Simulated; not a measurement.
# Si3B: one candidate structure, part 2 of 4

Aim: relax Si3B from this start, A15 type (Pm-3n, No. 223), and see where it ends.

DFT PBE, scalar-relativistic, plane waves, PAW. Earlier steps stand in the parts before.

## 4. The relaxation

Contents of input.yaml:

```yaml
crystal:
  lattice:
    - [4.6566393529, 0.0, 0.0]
    - [0.0, 4.6566393529, 0.0]
    - [0.0, 0.0, 4.6566393529]
  atoms:
    - { symbol: Si, position: [0.0, 0.5, 0.25] }
    - { symbol: Si, position: [0.0, 0.5, 0.75] }
    - { symbol: Si, position: [0.25, 0.0, 0.5] }
    - { symbol: Si, position: [0.75, 0.0, 0.5] }
    - { symbol: Si, position: [0.5, 0.75, 0.0] }
    - { symbol: Si, position: [0.5, 0.25, 0.0] }
    - { symbol: B, position: [0.0, 0.0, 0.0] }
    - { symbol: B, position: [0.5, 0.5, 0.5] }
basis:
  ecutwfc: 420
kpoints:
  mp_grid: { grid: [8, 8, 8] }
hamiltonian:
  xc: pbe
scf:
  occupations: { method: gaussian, width: 0.1 }
output:
  forces: true
  stress: true
  eigenvalues: true
relax:
  adjacent_minimum: "off"
  f_tol: 0.01
  max_steps: 80
  cell: { stress_tol: 0.05 }
```

Launch:

```bash
dft run input.yaml --threads 1 --pin off --max-ram 2560MiB --backend cpu --events-out ev --progress --plain --runs-dir out
```

What it wrote:

```text
Warning: RAYON_NUM_THREADS=1 ignored (pool sized by the plan → 1); use --threads N
Engine: dft, aarch64-unknown-linux-gnu
Pseudopotentials: kind: paw
Pseudopotential: Si, paw, valence charge 4, recommended cutoff 420 eV (normal), Si.paw
Pseudopotential: B, paw, valence charge 3, recommended cutoff 420 eV (normal), B.paw
Functional definition: PBE
  parameter kappa = 0.804
  parameter beta = 0.06672455060314922
  exchange = pbe_x(kappa = kappa, mu = beta*pi^2/3)
  correlation = pbe_c(beta = beta)
Crystal: 8 atoms, lattice volume = 100.976 Å³
Basis set: ecut = 420 eV, 1935 PW (Γ), exchange–correlation on 64×64×64 points (8 copies of the dense FFT grid, shifted against one another)
Bands: 23, of which v1, the nominal top of the filled ones, is band 15 counted from 1 (14 counted from 0)
Symmetry: 48 space group operations
Space group: Pm-3n (ITA 223), of the structure as read, at distance tolerance 4.7e-5 Å
k-points: 35 of 512
Non-local potential: Si, projectors of the file, l = 0: 2, l = 1: 2, l = 2: 2
Non-local potential: B, projectors of the file, l = 0: 2, l = 1: 2, l = 2: 1
PAW form: soft (Blöchl's): semilocal exchange-correlation on the pseudo side does not see the compensation charge
PAW one-centre angular grid: Si, 110 points (default); XC on 64 Gauss nodes
PAW one-centre angular grid: B, 110 points (default); XC on 64 Gauss nodes
Initial density: superposition of atomic densities (neutral atoms: chi_scale 0, normalization atom), corrected by the library's trained network
Initial wavefunctions: pseudopotential atomic-orbital guess
Functional: x = pbe(κ = 0.804, μ = 0.2195149727645171), c = pbe(β = 0.06672455060314922)
SCF iter   1: F=—  HF=-4118.223065 eV  |F-HF|=—  |Δ(HF+E_count)|=         —  Δρ=2.35e-3  dr2=6.40e-3  ethr=1.77e-3  ⟨swp⟩=5.8  Hψ=4293  notcnv=0  defer=3
preconditioner: auto → Kerker (q_TF=auto, 2.229 Å⁻¹)  [metal: Δε(μ)=0.012 eV  Ē_g=8.186 eV  σ=0.100 eV  W_gap=0.07  n_scr=18 (ndim 8)  ℏωp=20.2 eV  f_vac=0.000  D(μ)=3.38/eV (n_scr^D=26)]
SCF iter   2: F=—  HF=-4118.222395 eV  |F-HF|=—  |Δ(HF+E_count)|=   6.70e-4  Δρ=1.12e-3  dr2=1.03e-3  ethr=2.13e-5  ⟨swp⟩=1.7  Hψ=1245  notcnv=0  defer=3
SCF iter   3: F=—  HF=-4118.222443 eV  |F-HF|=—  |Δ(HF+E_count)|=   4.78e-5  Δρ=2.58e-4  dr2=4.45e-5  ethr=3.42e-6  ⟨swp⟩=2.3  Hψ=1047  notcnv=0  defer=3
SCF iter   4: F=—  HF=-4118.222509 eV  |F-HF|=—  |Δ(HF+E_count)|=   6.65e-5  Δρ=2.69e-5  dr2=5.21e-7  ethr=1.48e-7  ⟨swp⟩=2.1  Hψ=1259  notcnv=0  defer=3
iter 5 did not close the SCF: its close was put off for the readings that it lacked (scf_convergence_deferred on its scf_iter line)
SCF iter   5: F=-4118.222509 eV  HF=-4118.222509 eV  |F-HF|=4.08e-9  |Δ(HF+E_count)|=   3.68e-8  Δρ=6.61e-6  dr2=2.32e-8  ethr=1.74e-9  ⟨swp⟩=2.0  Hψ=1188  notcnv=0  defer=3
SCF iter   6: F=-4118.222509 eV  HF=-4118.222509 eV  |F-HF|=4.73e-11  |Δ(HF+E_count)|=   6.02e-9  Δρ=5.18e-7  dr2=1.97e-10  ethr=7.74e-11  ⟨swp⟩=5.1  Hψ=3131  notcnv=0
SCF 1 converged in 6 iterations: F = -4118.222509 eV  dr2 = 1.97e-10
relax step   1: F+E_penalty+E_count = -4118.22250931 eV  Δ(F+E_penalty+E_count) = +0.000e0 eV  max|allowed force component| = 2.747e-18 eV/Å  Δτ_max = 0.0000 Å  P = +0.327 GPa  Ω = 100.976 Å³  (6 SCF iters, dr2 threshold 1.00e-7 eV, accepted)
Crystal: 8 atoms, lattice volume = 101.198 Å³
Initial density: handed on by an earlier stage of this run
Initial wavefunctions: those handed on with the density
iter 1 solved again at ethr=3.67e-8 eV; its pass at ethr=3.10e-3 eV (dr2=1.10e-5 eV) is discarded
SCF iter   1: F=—  HF=-4118.222677 eV  |F-HF|=—  |Δ(HF+E_count)|=         —  Δρ=1.09e-4  dr2=1.21e-5  ethr=3.67e-8  ⟨swp⟩=2.2  Hψ=4553  notcnv=0
preconditioner: auto → Kerker (q_TF=auto, 2.228 Å⁻¹)  [metal: Δε(μ)=0.069 eV  Ē_g=8.166 eV  σ=0.100 eV  W_gap=0.34  n_scr=18 (ndim 8)  ℏωp=20.2 eV  f_vac=0.000  D(μ)=3.37/eV (n_scr^D=26)]
SCF iter   2: F=—  HF=-4118.222740 eV  |F-HF|=—  |Δ(HF+E_count)|=   6.37e-5  Δρ=6.23e-5  dr2=3.87e-6  ethr=3.67e-8  ⟨swp⟩=1.0  Hψ=805  notcnv=0
SCF iter   3: F=-4118.222739 eV  HF=-4118.222739 eV  |F-HF|=2.22e-8  |Δ(HF+E_count)|=   1.70e-6  Δρ=6.62e-6  dr2=4.39e-8  ethr=8.92e-10  ⟨swp⟩=2.5  Hψ=2878  notcnv=0
SCF 2 converged in 3 iterations: F = -4118.222739 eV  dr2 = 4.39e-8
relax step   2: F+E_penalty+E_count = -4118.22273874 eV  Δ(F+E_penalty+E_count) = -2.294e-4 eV  max|allowed force component| = 1.847e-17 eV/Å  Δτ_max = 0.0000 Å  P = +0.124 GPa  Ω = 101.198 Å³  energy of the carried Pulay correction = -8.268e-5 eV  (3 SCF iters, dr2 threshold 2.68e-7 eV, accepted)
Crystal: 8 atoms, lattice volume = 101.334 Å³
iter 1 solved again at ethr=1.65e-8 eV; its pass at ethr=3.10e-3 eV (dr2=4.96e-6 eV) is discarded
SCF iter   1: F=—  HF=-4118.222673 eV  |F-HF|=—  |Δ(HF+E_count)|=         —  Δρ=7.26e-5  dr2=5.43e-6  ethr=1.65e-8  ⟨swp⟩=2.4  Hψ=4581  notcnv=0
preconditioner: auto → Kerker (q_TF=auto, 2.227 Å⁻¹)  [metal: Δε(μ)=0.073 eV  Ē_g=8.158 eV  σ=0.100 eV  W_gap=0.36  n_scr=18 (ndim 8)  ℏωp=20.2 eV  f_vac=0.000  D(μ)=3.38/eV (n_scr^D=26)]
SCF iter   2: F=—  HF=-4118.222742 eV  |F-HF|=—  |Δ(HF+E_count)|=   6.81e-5  Δρ=4.14e-5  dr2=1.73e-6  ethr=1.65e-8  ⟨swp⟩=2.0  Hψ=1319  notcnv=0
SCF iter   3: F=-4118.222741 eV  HF=-4118.222741 eV  |F-HF|=9.48e-9  |Δ(HF+E_count)|=   7.34e-7  Δρ=4.46e-6  dr2=1.95e-8  ethr=1.28e-10  ⟨swp⟩=3.1  Hψ=3308  notcnv=0
SCF 3 converged in 3 iterations: F = -4118.222741 eV  dr2 = 1.95e-8
relax step   3: F+E_penalty+E_count = -4118.22274085 eV  Δ(F+E_penalty+E_count) = -2.103e-6 eV  max|allowed force component| = 3.488e-17 eV/Å  Δτ_max = 0.0000 Å  P = +0.001 GPa  Ω = 101.334 Å³  energy of the carried Pulay correction = -1.331e-4 eV  (3 SCF iters, dr2 threshold 3.83e-8 eV, accepted)
Initial wavefunctions: pseudopotential atomic-orbital guess (no wavefunctions were taken with the density)
iter 1 solved again at ethr=9.21e-8 eV; its pass at ethr=3.10e-3 eV (dr2=2.76e-5 eV) is discarded
SCF iter   1: F=—  HF=-4118.222790 eV  |F-HF|=—  |Δ(HF+E_count)|=         —  Δρ=7.45e-6  dr2=4.26e-8  ethr=9.21e-8  ⟨swp⟩=3.1  Hψ=6223  notcnv=0
preconditioner: auto → Kerker (q_TF=auto, 2.227 Å⁻¹)  [metal: Δε(μ)=0.074 eV  Ē_g=8.158 eV  σ=0.100 eV  W_gap=0.37  n_scr=18 (ndim 8)  ℏωp=20.2 eV  f_vac=0.000  D(μ)=3.38/eV (n_scr^D=26)]
SCF iter   2: F=—  HF=-4118.222859 eV  |F-HF|=—  |Δ(HF+E_count)|=   6.90e-5  Δρ=3.22e-6  dr2=6.95e-9  ethr=1.42e-10  ⟨swp⟩=2.1  Hψ=1346  notcnv=0
SCF iter   3: F=—  HF=-4118.222859 eV  |F-HF|=—  |Δ(HF+E_count)|=  5.98e-10  Δρ=1.65e-6  dr2=1.99e-9  ethr=2.32e-11  ⟨swp⟩=1.0  Hψ=805  notcnv=0
SCF iter   4: F=-4118.222859 eV  HF=-4118.222859 eV  |F-HF|=4.55e-12  |Δ(HF+E_count)|=  1.68e-10  Δρ=1.20e-7  dr2=5.78e-12  ethr=1.00e-12  ⟨swp⟩=3.5  Hψ=3233  notcnv=0
SCF 4 converged in 4 iterations: F = -4118.222859 eV  dr2 = 5.78e-12
relax step   4: F+E_penalty+E_count = -4118.22285895 eV  Δ(F+E_penalty+E_count) = -1.181e-4 eV  max|allowed force component| = 2.700e-17 eV/Å  Δτ_max = 0.0000 Å  P = +0.002 GPa  Ω = 101.334 Å³  stress off target by 1.88e-3 GPa  SCF on the basis re-selected at this cell (its energy is not comparable with the rows above)  (4 SCF iters)
basis re-selected at this cell: Δ(F+E_penalty+E_count) = -1.181e-4 eV, ΔP = +0.001 GPa vs the last step (what re-selecting the basis moved, of the pressure what is left beyond the Pulay correction that the steps carried, after the strain that the cell walked since its last selection, with what the two solves' SCF thresholds leave and, on support functions, any second-order correction that the steps lacked; it is no measure of the basis error at this ecutwfc). This SCF's stress stands 1.88e-3 GPa from its target on what of the cell is left free (relax.cell.stress_tol is 5.00e-2 GPa) and its largest allowed force component is 2.70e-17 eV/Å (relax.f_tol is 1.00e-2 eV/Å): within both
SCF converged after 4 iterations
Free energy (F): -4118.222859 eV
Harris-Foulkes:  -4118.222859 eV  (|F-HF|=4.55e-12)
Internal energy: -4118.205958 eV  (E = F + TS)
E sigma→0 (E₀):  -4118.214409 eV
Entropy (-TS):   -0.016901 eV (-2.113 meV/atom)
Fermi energy:    10.709725 eV
--- Per-component energies (eV) ---
  E_band       = 147.114110
  E_kinetic    = 331.268143
  E_local      = 0.717603  (includes V_loc(G=0)·N_el)
  E_nonlocal   = 179.383179
  E_hartree    = 6.189716
  E_xc         = -398.154933
  E_vxc        = -360.437392  (∫ρ·V_xc dr)
  E_paw        = -3229.480278  (= ΣΔE_a)
  E_vpaw       = -16.196892  (= ΣTr[D̂ρ^β])
  E_aug_tail   = 0.000038  (compensation charges beyond the density's cutoff)
  E_ewald      = -1008.129426
  E_smearing   = -0.016901  (= −TS)
  E_closure    = 0.000000  (closes the sum)
  Σ components = -4118.222859   (vs F -4118.222859, Δ=0.00e0)
--- Forces (eV/Å), atoms counted from 1 ---
  atom   1  Si    -0.00000000    -0.00000000     0.00000000
  atom   2  Si     0.00000000     0.00000000     0.00000000
  atom   3  Si    -0.00000000     0.00000000    -0.00000000
  atom   4  Si     0.00000000    -0.00000000     0.00000000
  atom   5  Si     0.00000000     0.00000000    -0.00000000
  atom   6  Si    -0.00000000    -0.00000000     0.00000000
  atom   7  B     -0.00000000    -0.00000000     0.00000000
  atom   8  B      0.00000000     0.00000000    -0.00000000
  max |Σ_I F_I| component: 4.63e-18 eV/Å
--- Stress (GPa, compression-positive) ---
        0.001877      -0.000000      -0.000000
       -0.000000       0.001877       0.000000
       -0.000000       0.000000       0.001877
  P = ⅓ Tr σ = 0.0019 GPa (0.019 kbar)
--- Band table (eV; the first three rows and the last of 35) ---
  k-point 0: bands = ["-4.0489", "1.6636", "1.6636", "2.6256", "2.8508", "2.8508", "2.8508", "7.0662", "7.0662", "8.2007", "8.2007", "8.2007", "8.6451", "9.1465", "9.1465", "9.1465", "9.8982", "9.8982", "9.8982", "12.1701", "14.0638", "14.0638", "14.0638"]
  k-point 1: bands = ["-3.9474", "0.7760", "1.7644", "2.4613", "2.9513", "2.9513", "4.1731", "6.3268", "6.5160", "7.5629", "7.5629", "7.8955", "8.8660", "8.8660", "9.7308", "9.9961", "10.0559", "11.0887", "11.0887", "11.6151", "13.2357", "13.2357", "14.5278"]
  k-point 2: bands = ["-3.6433", "-0.4517", "2.0658", "2.7062", "3.2523", "3.2523", "5.1741", "5.5063", "5.9802", "6.4021", "6.4021", "8.0584", "9.0863", "9.0863", "10.2895", "10.6900", "11.2420", "11.7211", "12.0981", "12.0981", "12.8453", "12.8453", "13.3659"]
  k-point 34: bands = ["0.5783", "0.5783", "0.5783", "0.5783", "0.5783", "0.5783", "1.4636", "1.4636", "12.3643", "12.3643", "12.3643", "12.3643", "12.3643", "12.3643", "12.8551", "12.8551", "12.8551", "12.8551", "12.8551", "12.8551", "13.5375", "13.5375", "13.5375"]
--- Relaxed structure (3 steps of the walk, 3 accepted, 1 SCFs on fresh bases) ---
  F+E_penalty+E_count = -4118.22285895 eV   max|allowed force component| = 2.700e-17 eV/Å   (the final SCF, on the basis selected at the relaxed cell)
  cell:  # Å, volume = 101.3336 Å³
    - [4.66213047232793, 2.6682154437864827e-34, 1.2839532962581572e-34]
    - [2.8287096058187527e-34, 4.66213047232793, 0.0]
    - [1.2839532962581572e-34, 0.0, 4.66213047232793]
  atoms:
    - { symbol: Si, position: [-1.2275026609133364e-35, 0.5, 0.25] }
    - { symbol: Si, position: [-7.9937450498195e-36, 0.5, 0.7499999999999999] }
    - { symbol: Si, position: [0.25, 1.2789992079711246e-37, 0.5] }
    - { symbol: Si, position: [0.7499999999999999, -1.1827376886343469e-35, 0.5] }
    - { symbol: Si, position: [0.5, 0.7499999999999999, -4.543812975686867e-37] }
    - { symbol: Si, position: [0.5, 0.25, -3.736024002231431e-37] }
    - { symbol: B, position: [5.092436320158703e-36, -1.7030884190352304e-36, -2.3897090464723576e-37] }
    - { symbol: B, position: [0.5, 0.5, 0.5] }
```

It took 19 s on 1 thread of Arm Neoverse V1, shared host; peak memory 0.37 GiB.

Relaxation path:

```
step  E - E(step 1) (eV/cell)  largest force component (eV/Å)  pressure (GPa)  volume (Å³)
   1                   0.0000                          0.0000            0.33       100.98
   2                  -0.0002                          0.0000            0.12       101.20
   3                  -0.0002                          0.0000            0.00       101.33
   4                  -0.0004                          0.0000            0.00       101.33
```

Step 1 is the start. Step 4 repeats the geometry before it on a plane-wave basis chosen anew for that cell, so its energy need not be comparable with the rows above.

|  | before | after | change |
| --- | --- | --- | --- |
| a (Å) | 4.657 | 4.662 | +0.1 % |
| b (Å) | 4.657 | 4.662 | +0.1 % |
| c (Å) | 4.657 | 4.662 | +0.1 % |
| volume (Å³/atom) | 12.62 | 12.67 | +0.4 % |
| shortest distance (Å) | 2.328 | 2.331 | +0.1 % |
| space group (0.01 Å) | Pm-3n | Pm-3n | same |

Forces and stress were held to the start's 48 operations: a distortion of lower symmetry was not tested.

## 5. Reference for the rattle test

Contents of input.yaml:

```yaml
crystal:
  lattice:
    - [4.6621304723, 0.0, 0.0]
    - [0.0, 4.6621304723, 0.0]
    - [0.0, 0.0, 4.6621304723]
  atoms:
    - { symbol: Si, position: [1.0, 0.5, 0.25] }
    - { symbol: Si, position: [0.0, 0.5, 0.75] }
    - { symbol: Si, position: [0.25, 0.0, 0.5] }
    - { symbol: Si, position: [0.75, 0.0, 0.5] }
    - { symbol: Si, position: [0.5, 0.75, 0.0] }
    - { symbol: Si, position: [0.5, 0.25, 0.0] }
    - { symbol: B, position: [0.0, 0.0, 1.0] }
    - { symbol: B, position: [0.5, 0.5, 0.5] }
basis:
  ecutwfc: 420
kpoints:
  mp_grid: { grid: [6, 6, 6] }
hamiltonian:
  xc: pbe
scf:
  occupations: { method: gaussian, width: 0.1 }
output:
  forces: true
  stress: true
  eigenvalues: true
```

Launch:

```bash
dft run input.yaml --threads 1 --pin off --max-ram 2560MiB --backend cpu --events-out ev --progress --plain --runs-dir out
```

What it wrote, shortened:

```text
[...]
SCF converged after 6 iterations
Free energy (F): -4118.221566 eV
[...]
E sigma→0 (E₀):  -4118.213427 eV
Entropy (-TS):   -0.016278 eV (-2.035 meV/atom)
Fermi energy:    10.650907 eV
[...]
--- Forces (eV/Å), atoms counted from 1 ---
  atom   1  Si    -0.00000000    -0.00000000    -0.00000000
  atom   2  Si    -0.00000000     0.00000000    -0.00000000
  atom   3  Si     0.00000000    -0.00000000     0.00000000
[...]
  atom   6  Si    -0.00000000    -0.00000000     0.00000000
  atom   7  B      0.00000000     0.00000000     0.00000000
  atom   8  B     -0.00000000    -0.00000000     0.00000000
[...]
--- Stress (GPa, compression-positive) ---
       -0.014748       0.000000       0.000000
        0.000000      -0.014748       0.000000
        0.000000       0.000000      -0.014748
  P = ⅓ Tr σ = -0.0147 GPa (-0.147 kbar)
--- Band table (eV; the first three rows and the last of 20) ---
[... band rows left out ...]
[...]
```

Wall time 3.3 s (1 thread of Arm Neoverse V1, shared host); peak memory 0.33 GiB.

(Continued in part 3 of 4.)
